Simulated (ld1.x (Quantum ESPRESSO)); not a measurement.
# A PAW potential for Rh, from input to tests, part 2 of 2

Do these settings give a usable potential? It is generated, then checked for transferability, scattering, ghosts and hardness.

ld1.x (Quantum ESPRESSO) 7.5; PBE, scalar-relativistic. The steps go on from the part before.

## (3) Configuration tests

Rh.test.in

```
 &input
   title='Rh', zed=45., rel=1, dft='PBE', iswitch=2,
   config='[Kr] 4d8 4f-2 5s1 5p0'
 /
 &test
   file_pseudo='Rh.UPF', nconf=8,
   configts(1)='4s2 4p6 4d8 5s1 5p0',
   configts(2)='4s2 4p6 4d8 5s0 5p0',
   configts(3)='4s2 4p6 4d7 5s0 5p0',
   configts(4)='4s2 4p6 4d6 5s0 5p0',
   configts(5)='4s2 4p6 4d7 5s2 5p0',
   configts(6)='4s2 4p6 4d5 5s0 5p0',
   configts(7)='4s2 4p6 4d8.5 5s0.5 5p0',
   configts(8)='4s2 4p6 4d7 5s1 5p0'
 /
```

Launch:

```sh
$ ld1.x < Rh.test.in > Rh.test.out
```

Rh.test.out, the pseudopotential blocks:

```text
     ---------------------- Testing the pseudopotential ----------------------

     Rh
     scalar relativistic calculation

     atomic number is 45.00   valence charge is 17.00
     dft =SLA  PW   PBX  PBC   lsd =0 sic =0 latt =0  beta=0.20 tr2=1.0E-14
     mesh =1233 r(mesh) =  98.82371 xmin = -7.00 dx = 0.01250

     n l     nl             e AE (Ry)        e PS (Ry)    De AE-PS (Ry)
     1 0     4S   1( 2.00)       -6.06322       -6.06321       -0.00001
     2 1     4P   1( 6.00)       -3.70584       -3.70584        0.00001
     3 2     4D   1( 8.00)       -0.43659       -0.43658       -0.00001
     2 0     5S   1( 1.00)       -0.31604       -0.31604       -0.00000
     3 1     5P   1( 0.00)       -0.06254       -0.06253       -0.00000

     eps = 8.3E-15  iter =  7

     Etot =   -9568.237171 Ry,   -4784.118586 Ha, -130182.498678 eV
     Etotps =  -469.639780 Ry,    -234.819890 Ha,   -6389.774722 eV

     Ekin =     300.717997 Ry,     150.358998 Ha,    4091.476783 eV
     Encl =    -683.486106 Ry,    -341.743053 Ha,   -9299.302217 eV
     Ehrt =     190.127118 Ry,      95.063559 Ha,    2586.811217 eV
     Ecxc =    -276.998788 Ry,    -138.499394 Ha,   -3768.760505 eV
     (Ecc =      -0.315189 Ry,      -0.157594 Ha,      -4.288363 eV)

     ---------------------- End of pseudopotential test ----------------------

     ---------------------- Testing the pseudopotential ----------------------

     Rh
     [...]
     n l     nl             e AE (Ry)        e PS (Ry)    De AE-PS (Ry)
     1 0     4S   1( 2.00)       -6.62848       -6.63107        0.00259
     2 1     4P   1( 6.00)       -4.27358       -4.27521        0.00162
     3 2     4D   1( 8.00)       -0.99835       -0.99901        0.00067
     2 0     5S   1( 0.00)       -0.79233       -0.79205       -0.00028
     3 1     5P   1( 0.00)       -0.45522       -0.45527        0.00005

     eps = 7.4E-15  iter =  9

     Etot =   -9567.688836 Ry,   -4783.844418 Ha, -130175.038198 eV
     Etotps =  -469.091476 Ry,    -234.545738 Ha,   -6382.314665 eV
     dEtot_ae =       0.548335 Ry
     dEtot_ps =       0.548304 Ry,   Delta E=       0.000031 Ry

     [...]
     ---------------------- End of pseudopotential test ----------------------

     ---------------------- Testing the pseudopotential ----------------------

     Rh
     [...]
     n l     nl             e AE (Ry)        e PS (Ry)    De AE-PS (Ry)
     1 0     4S   1( 2.00)       -7.60381       -7.59612       -0.00769  !
     2 1     4P   1( 6.00)       -5.23634       -5.23091       -0.00543  !
     3 2     4D   1( 7.00)       -1.89203       -1.88904       -0.00299
     2 0     5S   1( 0.00)       -1.44603       -1.44621        0.00018
     3 1     5P   1( 0.00)       -1.01309       -1.01550        0.00240

     eps = 5.7E-15  iter = 13

     Etot =   -9566.254826 Ry,   -4783.127413 Ha, -130155.527503 eV
     Etotps =  -467.658094 Ry,    -233.829047 Ha,   -6362.812511 eV
     dEtot_ae =       1.982345 Ry
     dEtot_ps =       1.981686 Ry,   Delta E=       0.000659 Ry

     [...]
     ---------------------- End of pseudopotential test ----------------------

     ---------------------- Testing the pseudopotential ----------------------

     Rh
     [...]
     n l     nl             e AE (Ry)        e PS (Ry)    De AE-PS (Ry)
     1 0     4S   1( 2.00)       -8.71237       -8.68498       -0.02739  !
     2 1     4P   1( 6.00)       -6.32630       -6.30665       -0.01965  !
     3 2     4D   1( 6.00)       -2.90402       -2.89081       -0.01321  !
     2 0     5S   1( 0.00)       -2.18179       -2.18088       -0.00092
     3 1     5P   1( 0.00)       -1.66334       -1.67349        0.01015  !

     eps = 7.4E-15  iter = 14

     Etot =   -9563.865762 Ry,   -4781.932881 Ha, -130123.022630 eV
     Etotps =  -465.276347 Ry,    -232.638174 Ha,   -6330.407196 eV
     dEtot_ae =       4.371409 Ry
     dEtot_ps =       4.363433 Ry,   Delta E=       0.007976 Ry

     [...]
     ---------------------- End of pseudopotential test ----------------------

     ---------------------- Testing the pseudopotential ----------------------

     Rh
     [...]
     n l     nl             e AE (Ry)        e PS (Ry)    De AE-PS (Ry)
     1 0     4S   1( 2.00)       -6.32862       -6.31904       -0.00958  !
     2 1     4P   1( 6.00)       -3.95974       -3.95339       -0.00634  !
     3 2     4D   1( 7.00)       -0.63794       -0.63481       -0.00312
     2 0     5S   1( 2.00)       -0.39088       -0.39137        0.00050
     3 1     5P   1( 0.00)       -0.09687       -0.09699        0.00012

     eps = 4.2E-15  iter = 16

     Etot =   -9568.054978 Ry,   -4784.027489 Ha, -130180.019809 eV
     Etotps =  -469.459295 Ry,    -234.729647 Ha,   -6387.319098 eV
     dEtot_ae =       0.182194 Ry
     dEtot_ps =       0.180485 Ry,   Delta E=       0.001708 Ry

     [...]
     ---------------------- End of pseudopotential test ----------------------

     ---------------------- Testing the pseudopotential ----------------------

     Rh
     [...]
     n l     nl             e AE (Ry)        e PS (Ry)    De AE-PS (Ry)
     1 0     4S   1( 2.00)       -9.92669       -9.87080       -0.05589  !
     2 1     4P   1( 6.00)       -7.51698       -7.47675       -0.04023  !
     3 2     4D   1( 5.00)       -4.01245       -3.98173       -0.03072  !
     2 0     5S   1( 0.00)       -2.98604       -2.98246       -0.00358
     3 1     5P   1( 0.00)       -2.38906       -2.41855        0.02948  !

     eps = 8.1E-15  iter = 23

     Etot =   -9560.415259 Ry,   -4780.207630 Ha, -130076.076148 eV
     Etotps =  -461.846853 Ry,    -230.923427 Ha,   -6283.746553 eV
     dEtot_ae =       7.821912 Ry
     dEtot_ps =       7.792927 Ry,   Delta E=       0.028985 Ry

     [...]
     ---------------------- End of pseudopotential test ----------------------

     ---------------------- Testing the pseudopotential ----------------------

     Rh
     [...]
     n l     nl             e AE (Ry)        e PS (Ry)    De AE-PS (Ry)
     1 0     4S   1( 2.00)       -5.94422       -5.94722        0.00300
     2 1     4P   1( 6.00)       -3.59140       -3.59321        0.00181
     3 2     4D   1( 8.50)       -0.34607       -0.34650        0.00043
     2 0     5S   1( 0.50)       -0.28044       -0.28000       -0.00044
     3 1     5P   1( 0.00)       -0.04637       -0.04628       -0.00009

     eps = 6.6E-15  iter = 11

     Etot =   -9568.283528 Ry,   -4784.141764 Ha, -130183.129390 eV
     Etotps =  -469.686310 Ry,    -234.843155 Ha,   -6390.407804 eV
     dEtot_ae =      -0.046356 Ry
     dEtot_ps =      -0.046531 Ry,   Delta E=       0.000174 Ry

     [...]
     ---------------------- End of pseudopotential test ----------------------

     ---------------------- Testing the pseudopotential ----------------------

     Rh
     [...]
     n l     nl             e AE (Ry)        e PS (Ry)    De AE-PS (Ry)
     1 0     4S   1( 2.00)       -6.92422       -6.91579       -0.00843  !
     2 1     4P   1( 6.00)       -4.55651       -4.55073       -0.00578  !
     3 2     4D   1( 7.00)       -1.22684       -1.22388       -0.00295
     2 0     5S   1( 1.00)       -0.89115       -0.89154        0.00039
     3 1     5P   1( 0.00)       -0.52302       -0.52379        0.00077

     eps = 5.6E-15  iter = 13

     Etot =   -9567.419378 Ry,   -4783.709689 Ha, -130171.372032 eV
     Etotps =  -468.823124 Ry,    -234.411562 Ha,   -6378.663549 eV
     dEtot_ae =       0.817793 Ry
     dEtot_ps =       0.816656 Ry,   Delta E=       0.001137 Ry

     [...]
     ---------------------- End of pseudopotential test ----------------------
```

The tests as a table, with energies relative to 4s2 4p6 4d8 5s1 5p0.

```csv
valence configuration,charge,ΔE all-electron (eV),error AE − PS (meV)
4s2 4p6 4d8 5s0 5p0,+1,7.460,+0.4
4s2 4p6 4d7 5s0 5p0,+2,26.971,+9.0
4s2 4p6 4d6 5s0 5p0,+3,59.476,+109
4s2 4p6 4d7 5s2 5p0,0,2.479,+23
4s2 4p6 4d5 5s0 5p0,+4,106.423,+394
4s2 4p6 4d8.5 5s0.5 5p0,0,-0.631,+2.4
4s2 4p6 4d7 5s1 5p0,+1,11.127,+15
```

## (4) Scattering by logarithmic derivatives

Taken from the files of the generation run. The phase is arctan(r·u′/u) with u = r·R, unwrapped, with energies in Ry. A pole is an energy at which the radial function vanishes at the test radius. The pseudo phase is shifted by a multiple of π to meet the all-electron one at the reference energy. Levels narrower than the energy grid can be missing from the poles. Left out: p, where the overlap operator is not positive , so their phases aren't trusted. The last column is the largest difference on the grid between −1 and +1 Ry.

| channel | radius (bohr) | reference (Ry) | poles AE | poles PS | window around the reference with phases within 0.05 rad (Ry) | largest difference near zero (rad) |
| --- | --- | --- | --- | --- | --- | --- |
| s | 2.20 | -0.32 | -5.98, 4.53 | -5.98, 2.46, 4.60 | below 2.4 | 0.001 |
| d | 2.20 | -0.44 | 0.27 | 0.27 | the whole range | 0.000 |
| f | 2.20 | -0.20 | 4.29 | 2.62 | below 2.0 | 0.000 |

Phases (rad) along the scan:

| E (Ry) | s AE | s PS | d AE | d PS |
| --- | --- | --- | --- | --- |
| -8.00 | 1.385 | 1.385 | 1.409 | 1.409 |
| -7.52 | 1.373 | 1.373 | 1.404 | 1.404 |
| -7.04 | 1.355 | 1.355 | 1.398 | 1.398 |
| -6.56 | 1.310 | 1.310 | 1.391 | 1.391 |
| -6.08 | -1.264 | -1.264 | 1.384 | 1.384 |
| -5.60 | -1.723 | -1.723 | 1.376 | 1.376 |
| -5.12 | -1.761 | -1.761 | 1.366 | 1.366 |
| -4.64 | -1.784 | -1.784 | 1.355 | 1.355 |
| -4.16 | -1.804 | -1.804 | 1.341 | 1.341 |
| -3.68 | -1.827 | -1.827 | 1.325 | 1.325 |
| -3.20 | -1.852 | -1.852 | 1.303 | 1.303 |
| -2.72 | -1.884 | -1.884 | 1.273 | 1.273 |
| -2.24 | -1.926 | -1.926 | 1.229 | 1.229 |
| -1.76 | -1.984 | -1.984 | 1.154 | 1.154 |
| -1.28 | -2.070 | -2.070 | 0.984 | 0.984 |
| -0.80 | -2.212 | -2.212 | 0.284 | 0.284 |
| -0.32 | -2.475 | -2.475 | -1.185 | -1.185 |
| 0.16 | -2.989 | -2.989 | -1.534 | -1.534 |
| 0.64 | -3.673 | -3.673 | -1.662 | -1.661 |
| 1.12 | -4.118 | -4.119 | -1.742 | -1.742 |
| 1.60 | -4.345 | -4.347 | -1.812 | -1.812 |
| 2.08 | -4.472 | -4.476 | -1.891 | -1.891 |
| 2.56 | -4.552 | -7.662 | -1.997 | -1.997 |
| 3.04 | -4.607 | -7.743 | -2.170 | -2.170 |
| 3.52 | -4.649 | -7.787 | -2.501 | -2.501 |
| 4.00 | -4.682 | -7.820 | -3.147 | -3.146 |
| 4.48 | -4.710 | -7.848 | -3.829 | -3.829 |
| 4.96 | -4.734 | -7.872 | -4.192 | -4.192 |

## (5) Plane-wave convergence, by spherical Bessel functions

This step uses the generator's waves and projectors in a separate script. Basis: spherical Bessel functions vanishing at 20 bohr, q² up to the cutoff; potential fixed at the reference.

No cutoffs are read. The overlap operator is not positive in p (lowest eigenvalue -0.398), so the test is not defined there. The ghost test is not conclusive.

## (6) Outcome

What follows sums up all 2 parts.

```
                                                quantity                              value
                                                 cutoffs                     not determined
                                            bound ghosts                     not determined
                            largest test error (AE − PS)  +394 meV, for 4s2 4p6 4d5 5s0 5p0
largest phase difference near zero energy, channels read                          0.001 rad
         lowest eigenvalue of the overlap (Bessel basis)                         -0.398 (p)
               density cutoff estimated by the generator                             492 Ry
```

The overlap operator is not positive definite in p, so a plane-wave run would break down once the basis is large enough. The worst unpolarised test, 4s2 4p6 4d5 5s0 5p0, is off by 394 meV on 106.4 eV; by total energies transferability rates as poor. That test lies far up in energy; among those under 40 eV, nearer to bonding, the largest error is 23 meV. No cutoffs are read. Ghosts could not be judged. Near zero energy the phases of the channels with partial waves that could be evaluated agree within 0.001 rad.

Time and hardware: the run behind this took 4.8 s of wall time on one thread of Intel Xeon Platinum 8259CL. The machine was shared with other jobs, which can slow a run.
